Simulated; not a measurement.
**SrMg2Pd: a trial structure relaxed**

Where does SrMg2Pd go from the start given, LiVS2 type (P-3m1, No. 164)?

Program: an electronic-structure code. Level of theory: DFT PBE, scalar-relativistic, plane waves, PAW. These are calculated values, not measurements.

1 further run of the same task is left out (it didn't finish).

## (1) The structure to begin with

It takes space group P-3m1 (No. 164, trigonal). Conventional cell: a = 3.916 Å, b = 3.916 Å, c = 7.110 Å, α = 90.00°, β = 90.00°, γ = 120.00°. Sr (site symmetry -3m) has 6 Mg at 2.94 Å as nearest neighbours. Around Mg (site symmetry 3m) lie 3 Pd at 2.81 Å and 3 Sr at 2.94 Å. Pd (site symmetry -3m) is surrounded by 6 Mg at 2.81 Å.

Coordinates:

```xyz
4
Lattice="3.9155 0.0000 0.0000 -1.9578 3.3910 0.0000 0.0000 0.0000 7.1100" Properties=species:S:1:pos:R:3 pbc="T T T"
Sr    0.0000    0.0000    3.5550
Mg    0.0000    2.2606    1.6709
Mg    1.9578    1.1303    5.4392
Pd    0.0000    0.0000    0.0000
```

## (2) Quick check of gap, pressure and forces

input.yaml

```yaml
crystal:
  lattice:
    - [3.9155466604, 0.0, 0.0]
    - [-1.9577733302, 3.3909628776, 0.0]
    - [0.0, 0.0, 7.1100208953]
  atoms:
    - { symbol: Sr, position: [0.0, 0.0, 0.5] }
    - { symbol: Mg, position: [0.3333333333, 0.6666666667, 0.235] }
    - { symbol: Mg, position: [0.6666666667, 0.3333333333, 0.765] }
    - { symbol: Pd, position: [0.0, 0.0, 0.0] }
basis:
  ecutwfc: 420
kpoints:
  mp_grid: { grid: [6, 6, 4] }
hamiltonian:
  xc: pbe
scf:
  occupations: { method: gaussian, width: 0.1 }
  lower_state_search: "off"
output:
  forces: true
  stress: true
  eigenvalues: true
```

On the command line:

```sh
$ dft run input.yaml --threads 1 --pin off --max-ram 2560MiB --backend cpu --events-out ev --progress --plain --runs-dir out
```

The log of the run, shortened:

```text
[...]
SCF converged after 8 iterations
Free energy (F): -14363.149806 eV
[...]
E sigma→0 (E₀):  -14363.139623 eV
Entropy (-TS):   -0.020366 eV (-5.091 meV/atom)
Fermi energy:    8.672022 eV
[...]
--- Forces (eV/Å), atoms counted from 1 ---
  atom   1  Sr    -0.00000000    -0.00000000     0.00000000
  atom   2  Mg    -0.00000000     0.00000000    -3.11180515
  atom   3  Mg    -0.00000000    -0.00000000     3.11180515
  atom   4  Pd    -0.00000000     0.00000000     0.00000000
[...]
--- Stress (GPa, compression-positive) ---
        8.590707       0.000000       0.000000
        0.000000       8.590707      -0.000000
        0.000000      -0.000000       8.123277
  P = ⅓ Tr σ = 8.4349 GPa (84.349 kbar)
--- Band table (eV; the first three rows and the last of 24) ---
[...]
```

Wall time 1.8 s (1 thread of Intel Xeon 6975P-C (Granite Rapids), shared host); peak memory 0.42 GiB.

The probe gives pressure 8.4 GPa, largest force 3.11 eV/Å, gap on this mesh none (metal). With stress or forces this large, a rough relaxation on a coarse mesh goes ahead of the careful one.

(Part 1 of 3 ends here.)
